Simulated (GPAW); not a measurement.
# WS (Pm-3m) in GPAW: convergence with smearing function

Aim: find how far smearing function must go before the results for WS settle, at PBE. This setting moves, with any that are tied to it; all else stays.

All numbers are computed with GPAW 26.7.0; they aren't measurements. Logs are shortened: lines on timing, memory, paths and dates and some standing lists are left out, and cuts for length are marked. The log counts tension as positive stress, the text compression.

**1. The structure**

Symmetry: Pm-3m, No. 221, cubic system. The conventional cell has a = 3.445 Å, b = 3.445 Å, c = 3.445 Å, α = 90.00°, β = 90.00°, γ = 90.00°. W (site symmetry m-3m) is surrounded by 8 S at 2.98 Å. S (site symmetry m-3m) is surrounded by 8 W at 2.98 Å.

The cell was built by a generator and needn't be a form met in nature.

**2. With smearing function fermi-dirac**

The input, run.py:

```python
from ase import Atoms
from ase.dft.bandgap import bandgap
from ase.io import write
from ase.units import GPa
from gpaw import GPAW, PW

atoms = Atoms(['W', 'S'],
              cell=[[3.44484848, 0.0, 0.0],
                    [0.0, 3.44484848, 0.0],
                    [0.0, 0.0, 3.44484848]],
              scaled_positions=[[0.5, 0.5, 0.5],
                                [0.0, 0.0, 0.0]],
              pbc=True)

calc = GPAW(mode=PW(600),
            xc='PBE',
            kpts={'size': (8, 8, 8), 'gamma': True},
            occupations={'name': 'fermi-dirac', 'width': 0.1},
            nbands=20,
            convergence={'density': 1e-05, 'energy': 1e-05},
            maxiter=100,
            txt='gpaw.txt')
atoms.calc = calc
energy = atoms.get_potential_energy()
forces = atoms.get_forces()
stress = atoms.get_stress()
calc.write('gs.gpw')
write('result.traj', atoms)
print(f'Energy: {energy:.6f} eV')
print('Forces (eV/A):')
print(forces.round(4))
print('Stress (GPa):', (stress / GPa).round(3))
print('Fermi level:', round(calc.get_fermi_level(), 4), 'eV')
print(f'Gap: {bandgap(calc)[0]:.4f} eV, direct: {bandgap(calc, direct=True)[0]:.4f} eV')
```

Potentials or basis: GPAW PAW data sets (gpaw-data 1.2.1), pw.

Run with:

```sh
$ OMP_NUM_THREADS=1 python run.py
```

gpaw.txt:

```text
__  _  _
 | _ |_)|_||  |
 |__||  | ||/\| - 26.7.0

Input parameters:
  mode=PW(ecut=600.0),
  convergence={'density': 1e-05, 'energy': 1e-05},
  kpts=MonkhorstPack(size=(8, 8, 8), gamma=True),
  maxiter=100,
  nbands=20,
  occupations=Occupations(name='fermi-dirac', width=0.1),
  xc=XC(name='PBE')

Diagonalizing LCAO Hamiltonian
Converting LCAO to pw mode
   .-------.
  /|       |
 * |       |
 | |  W    |
 | .-------.
 |/       /
 S-------*

Atoms  # Å, Bohr magnetons
|   | symbol |        x |        y |        z |    initial magnetic moments |
|---|--------|----------|----------|----------|-----------------------------|
| 0 |      W | 1.722424 | 1.722424 | 1.722424 | ( 0.0000,  0.0000,  0.0000) |
| 1 |      S | 0.000000 | 0.000000 | 0.000000 | ( 0.0000,  0.0000,  0.0000) |

Unit cell  # Å
| periodic |        x |        y |        z |  lengths |    angles |
|----------|----------|----------|----------|----------|-----------|
|      yes | 3.444848 | 0.000000 | 0.000000 | 3.444848 | 90.000000 |
|      yes | 0.000000 | 3.444848 | 0.000000 | 3.444848 | 90.000000 |
|      yes | 0.000000 | 0.000000 | 3.444848 | 3.444848 | 90.000000 |

Number of symmetries: 48
Symmetry operations  # r_c * U_cc + t_c -> r_c
|    | kind |            matrix            |
|----|------|------------------------------|
|  0 |  E   |  1, 0, 0,  0, 1, 0,  0, 0, 1 |
|  1 |  σ   |  1, 0, 0,  0, 1, 0,  0, 0,-1 |
|  2 |  σ   |  1, 0, 0,  0, 0, 1,  0, 1, 0 |
|  3 |  C4  |  1, 0, 0,  0, 0, 1,  0,-1, 0 |
|  4 |  C4  |  1, 0, 0,  0, 0,-1,  0, 1, 0 |
|  5 |  σ   |  1, 0, 0,  0, 0,-1,  0,-1, 0 |
|  6 |  σ   |  1, 0, 0,  0,-1, 0,  0, 0, 1 |
|  7 |  C2  |  1, 0, 0,  0,-1, 0,  0, 0,-1 |
|  8 |  σ   |  0, 1, 0,  1, 0, 0,  0, 0, 1 |
|  9 |  C2  |  0, 1, 0,  1, 0, 0,  0, 0,-1 |
| 10 |  C3  |  0, 1, 0,  0, 0, 1,  1, 0, 0 |
| 11 |  S6  |  0, 1, 0,  0, 0, 1, -1, 0, 0 |
| 12 |  S6  |  0, 1, 0,  0, 0,-1,  1, 0, 0 |
| 13 |  C3  |  0, 1, 0,  0, 0,-1, -1, 0, 0 |
| 14 |  C4  |  0, 1, 0, -1, 0, 0,  0, 0, 1 |
| 15 |  S4  |  0, 1, 0, -1, 0, 0,  0, 0,-1 |
| 16 |  C3  |  0, 0, 1,  1, 0, 0,  0, 1, 0 |
| 17 |  S6  |  0, 0, 1,  1, 0, 0,  0,-1, 0 |
| 18 |  σ   |  0, 0, 1,  0, 1, 0,  1, 0, 0 |
| 19 |  C4  |  0, 0, 1,  0, 1, 0, -1, 0, 0 |
| 20 |  C2  |  0, 0, 1,  0,-1, 0,  1, 0, 0 |
| 21 |  S4  |  0, 0, 1,  0,-1, 0, -1, 0, 0 |
| 22 |  S6  |  0, 0, 1, -1, 0, 0,  0, 1, 0 |
| 23 |  C3  |  0, 0, 1, -1, 0, 0,  0,-1, 0 |
| 24 |  S6  |  0, 0,-1,  1, 0, 0,  0, 1, 0 |
| 25 |  C3  |  0, 0,-1,  1, 0, 0,  0,-1, 0 |
| 26 |  C4  |  0, 0,-1,  0, 1, 0,  1, 0, 0 |
| 27 |  σ   |  0, 0,-1,  0, 1, 0, -1, 0, 0 |
| 28 |  S4  |  0, 0,-1,  0,-1, 0,  1, 0, 0 |
| 29 |  C2  |  0, 0,-1,  0,-1, 0, -1, 0, 0 |
| 30 |  C3  |  0, 0,-1, -1, 0, 0,  0, 1, 0 |
| 31 |  S6  |  0, 0,-1, -1, 0, 0,  0,-1, 0 |
| 32 |  C4  |  0,-1, 0,  1, 0, 0,  0, 0, 1 |
| 33 |  S4  |  0,-1, 0,  1, 0, 0,  0, 0,-1 |
| 34 |  S6  |  0,-1, 0,  0, 0, 1,  1, 0, 0 |
| 35 |  C3  |  0,-1, 0,  0, 0, 1, -1, 0, 0 |
| 36 |  C3  |  0,-1, 0,  0, 0,-1,  1, 0, 0 |
| 37 |  S6  |  0,-1, 0,  0, 0,-1, -1, 0, 0 |
| 38 |  σ   |  0,-1, 0, -1, 0, 0,  0, 0, 1 |
| 39 |  C2  |  0,-1, 0, -1, 0, 0,  0, 0,-1 |
| 40 |  σ   | -1, 0, 0,  0, 1, 0,  0, 0, 1 |
| 41 |  C2  | -1, 0, 0,  0, 1, 0,  0, 0,-1 |
| 42 |  C2  | -1, 0, 0,  0, 0, 1,  0, 1, 0 |
| 43 |  S4  | -1, 0, 0,  0, 0, 1,  0,-1, 0 |
| 44 |  S4  | -1, 0, 0,  0, 0,-1,  0, 1, 0 |
| 45 |  C2  | -1, 0, 0,  0, 0,-1,  0,-1, 0 |
| 46 |  C2  | -1, 0, 0,  0,-1, 0,  0, 0, 1 |
| 47 |  i   | -1, 0, 0,  0,-1, 0,  0, 0,-1 |

BZ-sampling:
  Number of BZ points: 512
  Number of IBZ points: 35

  Monkhorst-Pack size: [8, 8, 8]
  Monkhorst-Pack shift: [0.0625, 0.0625, 0.0625]

K-points  # in reciprocal-cell coordinates
|     |                                coordinates |     weight |
|-----|--------------------------------------------|------------|
|   0 | (  0.00000000,   0.00000000,   0.00000000) | 0.00195312 |
|   1 | (  0.12500000,   0.00000000,   0.00000000) | 0.01171875 |
|   2 | (  0.12500000,   0.12500000,   0.00000000) | 0.02343750 |
|   3 | (  0.12500000,   0.12500000,   0.12500000) | 0.01562500 |
|   4 | (  0.25000000,   0.00000000,   0.00000000) | 0.01171875 |
|   5 | (  0.25000000,   0.12500000,   0.00000000) | 0.04687500 |
|   6 | (  0.25000000,   0.12500000,   0.12500000) | 0.04687500 |
|   7 | (  0.25000000,   0.25000000,   0.00000000) | 0.02343750 |
|   8 | (  0.25000000,   0.25000000,   0.12500000) | 0.04687500 |
|   9 | (  0.25000000,   0.25000000,   0.25000000) | 0.01562500 |
| ... |                                            |            |
|  34 | (  0.50000000,   0.50000000,   0.50000000) | 0.00195312 |

Plane wave coefficients: 1406
Cutoff: 600.0 eV

Spin-components: 1 (collinear spins)
Bands:           20
Projectors:      11
Spin-degeneracy: 2
Datatype:        complex128

Parallelization:
  kpt:    1
  domain: 1
  band:   1

Density:
  Valence electrons: 20.0
  Components: 1
  Grid points: [20 20 20]
  Charge: 0.0  # |e|

Potential:
  Grid points: [20 20 20]

species:
  W:
    name:    Tungsten
    Z:       74.0
    valence: 14
    core:    60
    charge:  0.0  # [|e|]
    compensation charges:
      type: gauss
      rc: 0.40  # [Å]
      lmax: 2
    cutoffs:
      filter: 2.36  # [Å]
      core: 3.02  # [Å]
    projectors
    | kind |    occ | energy [eV] | rcut [Å] |
    |------|--------|-------------|----------|
    |   5s |  2.000 |     -78.830 |    1.344 |
    |   6s |  2.000 |      -5.697 |    1.344 |
    |   5p |  6.000 |     -43.233 |    1.355 |
    |   6p |  0.000 |      -1.367 |    1.355 |
    |   5d |  4.000 |      -4.494 |    1.228 |
    |    d |        |      22.717 |    1.228 |

    Using partial waves for W as LCAO basis

  S:
    name:    Sulfur
    Z:       16.0
    valence: 6
    core:    10
    charge:  0.0  # [|e|]
    compensation charges:
      type: gauss
      rc: 0.24  # [Å]
      lmax: 2
    cutoffs:
      filter: 1.77  # [Å]
      core: 1.66  # [Å]
    projectors
    | kind |    occ | energy [eV] | rcut [Å] |
    |------|--------|-------------|----------|
    |   3s |  2.000 |     -17.254 |    0.974 |
    |   3p |  4.000 |      -7.008 |    0.979 |
    |    s |        |       9.957 |    0.974 |
    |    p |        |      20.203 |    0.979 |
    |    d |        |       0.000 |    0.900 |

    Using partial waves for S as LCAO basis

Reference energy: -449629.291553  # eV

eigensolver:
  PPCG
  Converge bands: occupied
  niter=2

density mixing:
  MSR1-Mixer
  Pratt-step length: 0.05
  Maximum mixing coefficient: 0.75
  Old densities: 10
  SVD Regularization: 0.005
  Good broyden scale: 1.0
  Trust region scale: 1.0
  Backstep threshold: 4.0
  History deletion threshold: 6.0
  Fourier metric: weight=20.0, sigma=0.015

occupation numbers:
  Fermi-Dirac:
    width: 0.1000  # eV

poisson solver:
  ecut: 4800.0  # eV

xc functional:
  name: PBE with 2 nearest neighbor stencil

convergence criteria:
- Maximum integral of absolute [dens]ity change: 1e-05 electrons / valence electron
- Maximum [total energy] change in last 3 cyles: 1e-05 eV / valence electron
- Maximum integral of absolute [eigenst]ate change: 4e-08 eV^2 / valence electron
maximum number of iterations: 100

SCF iterations
|iter     | |      energy | eigst |  dens |
|---------|-|-------------|-------|-------|
|iter:   1| |  -13.039208 | -0.15 |       |
|iter:   2| |  -12.996216 | -2.27 | -1.31 |
|iter:   3| |  -12.899487 | -2.16 | -1.37 |
|iter:   4| |  -12.903023 | -3.20 | -1.75 |
|iter:   5| |  -12.905176 | -3.55 | -2.07 |
|iter:   6| |  -12.905126 | -4.62 | -2.57 |
|iter:   7| |  -12.905134c| -6.60 | -3.66 |
|iter:   8| |  -12.905135c| -7.40c| -4.10 |
|iter:   9| |  -12.905135c| -8.96c| -5.36c|

Converged in 9 steps
Energy contributions relative to reference atoms: (reference = -449629.291553)

Energy contributions:
  Kinetic:         -32.478937
  Coulomb:          26.660804
  Zero:              0.049258
  External:          0.000000
  Xc:               -7.078073
  Entropy:          -0.116374
  Spinorbit:         0.000000
  ----------------------------
  Free energy:     -12.963322
  Extrapolated:    -12.905135

dipole moment: (-11.082623, -11.082623, -11.082623)  # |e|*Ang

Fermi level: 8.558
Eigenvalues  # (at kpt = [0.000, 0.000, 0.000])
| band index |      eig [eV] | occ [0-2] |
|------------|---------------|-----------|
|          0 |       -66.106 |     2.000 |
|        ... |               |           |
|          3 |       -30.428 |     2.000 |
|          4 |        -5.922 |     2.000 |
|          5 |         6.117 |     2.000 |
|          6 |         6.117 |     2.000 |
|          7 |         6.218 |     2.000 |
|          8 |         6.218 |     2.000 |
[... 9 lines left out ...]
|         18 |        21.755 |     0.000 |
|         19 |        22.582 |     0.000 |

No gap
No difference between direct/indirect transitions

Forces  # eV/Ang
|        x |        y |        z |
|----------|----------|----------|
|  0.00000 |  0.00000 |  0.00000 |  # W    0
| -0.00000 | -0.00000 | -0.00000 |  # S    1

Stress tensor  # eV/Ang^3
|        x |        y |        z |
|----------|----------|----------|
| 0.220570 | 0.000000 | 0.000000 |
| 0.000000 | 0.220570 | 0.000000 |
| 0.000000 | 0.000000 | 0.220570 |

# Writing to gs.gpw (mode='')
```

Wall time 11 s (1 thread of Arm Neoverse V2, shared host); peak memory 0.15 GiB.

What came out:

| Item | Value |
| --- | --- |
| Free energy | -12.9633 eV |
| Pressure | -35.3 GPa |
| Band gap on the k mesh | none (metal or under the smearing width) |

**3. With smearing function gaussian**

run.py: that of step 2 with these lines changed.

```diff
@@ -17,3 +17,3 @@
             kpts={'size': (8, 8, 8), 'gamma': True},
-            occupations={'name': 'fermi-dirac', 'width': 0.1},
+            occupations={'name': 'methfessel-paxton', 'order': 0, 'width': 0.1},
             nbands=20,
```

Potentials or basis: GPAW PAW data sets (gpaw-data 1.2.1), pw.

Run with:

```sh
$ OMP_NUM_THREADS=1 python run.py
```

Wall time 11 s (1 thread of Arm Neoverse V2, shared host); peak memory 0.15 GiB.

The run converged. Its results:

* Free energy: -12.9137 eV
* Pressure: -35.8 GPa
* Band gap on the k mesh: none (metal or under the smearing width)

**4. With smearing function marzari-vanderbilt**

run.py: that of step 3 with these lines changed.

```diff
@@ -17,3 +17,3 @@
             kpts={'size': (8, 8, 8), 'gamma': True},
-            occupations={'name': 'methfessel-paxton', 'order': 0, 'width': 0.1},
+            occupations={'name': 'marzari-vanderbilt', 'width': 0.1},
             nbands=20,
```

Run with:

```sh
$ OMP_NUM_THREADS=1 python run.py
```

It took 11 s on 1 thread of Arm Neoverse V2, shared host; peak memory 0.15 GiB.

It converged, with:

- Free energy: -12.9057 eV
- Pressure: -35.8 GPa
- Band gap on the k mesh: none (metal or under the smearing width)

**5. With smearing function methfessel-paxton**

run.py: that of step 4 with these lines changed.

```diff
@@ -17,3 +17,3 @@
             kpts={'size': (8, 8, 8), 'gamma': True},
-            occupations={'name': 'marzari-vanderbilt', 'width': 0.1},
+            occupations={'name': 'methfessel-paxton', 'width': 0.1, 'order': 1},
             nbands=20,
```

Run with:

```sh
$ OMP_NUM_THREADS=1 python run.py
```

Run time: 11 s. Hardware: 1 thread of Arm Neoverse V2, shared host; peak memory 0.15 GiB.

It converged, with:

- Free energy: -12.9046 eV
- Pressure: -35.9 GPa
- Band gap on the k mesh: none (metal or under the smearing width)

**6. With smearing function tetrahedron-method**

run.py: that of step 5 with these lines changed.

```diff
@@ -17,3 +17,3 @@
             kpts={'size': (8, 8, 8), 'gamma': True},
-            occupations={'name': 'methfessel-paxton', 'width': 0.1, 'order': 1},
+            occupations={'name': 'tetrahedron-method'},
             nbands=20,
```

Potentials or basis: GPAW PAW data sets (gpaw-data 1.2.1), pw.

Run with:

```sh
$ OMP_NUM_THREADS=1 python run.py
```

It took 12 s on 1 thread of Arm Neoverse V2, shared host; peak memory 0.15 GiB.

The run converged. Its results:

| Item | Value |
| --- | --- |
| Free energy | -12.8098 eV |
| Pressure | -35.5 GPa |
| Band gap on the k mesh | none (metal or under the smearing width) |

**7. With smearing function improved-tetrahedron-method**

run.py: that of step 6 with these lines changed.

```diff
@@ -17,3 +17,3 @@
             kpts={'size': (8, 8, 8), 'gamma': True},
-            occupations={'name': 'tetrahedron-method'},
+            occupations={'name': 'improved-tetrahedron-method'},
             nbands=20,
```

Run with:

```sh
$ OMP_NUM_THREADS=1 python run.py
```

It took 12 s on 1 thread of Arm Neoverse V2, shared host; peak memory 0.15 GiB.

The run converged. Its results:

| Property | Result |
| --- | --- |
| Free energy | -12.9088 eV |
| Pressure | -36.1 GPa |
| Band gap on the k mesh | none (metal or under the smearing width) |

**8. With smearing function fixed**

run.py: that of step 7 with these lines changed.

```diff
@@ -17,3 +17,3 @@
             kpts={'size': (8, 8, 8), 'gamma': True},
-            occupations={'name': 'improved-tetrahedron-method'},
+            occupations={'width': 0.0},
             nbands=20,
```

Run with:

```sh
$ OMP_NUM_THREADS=1 python run.py
```

Wall time 11 s (1 thread of Arm Neoverse V2, shared host); peak memory 0.15 GiB.

The run converged. Its results:

- Free energy: -12.9032 eV
- Pressure: -35.7 GPa
- Band gap on the k mesh: none (metal or under the smearing width)

**9. Result**

```
          smearing function  energy less the tightest run, at zero smearing (meV/atom)  pressure (GPa)  SCF cycles  CPU time (s)  peak memory (GiB)
                fermi-dirac                                                      -0.98          -35.34           9            11               0.15
                   gaussian                                                      -0.74          -35.80           9            11               0.15
         marzari-vanderbilt                                                      -1.29          -35.82           9            11               0.15
          methfessel-paxton                                                      -0.47          -35.86           9            11               0.15
         tetrahedron-method                                                      46.68          -35.49          10            12               0.15
improved-tetrahedron-method                                                      -2.79          -36.11           9            12               0.15
                      fixed                                                       0.00          -35.71           9            11               0.15
```

Not settled before the last step: the energy (to 1 meV/atom), the pressure (to 0.1 GPa). Narrower smearing needs a denser k mesh, so at a fixed mesh the narrowest width isn't the most accurate. The tightest run that finished is the yardstick and may itself not be fully converged.

Caveats: the pressure on the cell as given is tens of GPa.
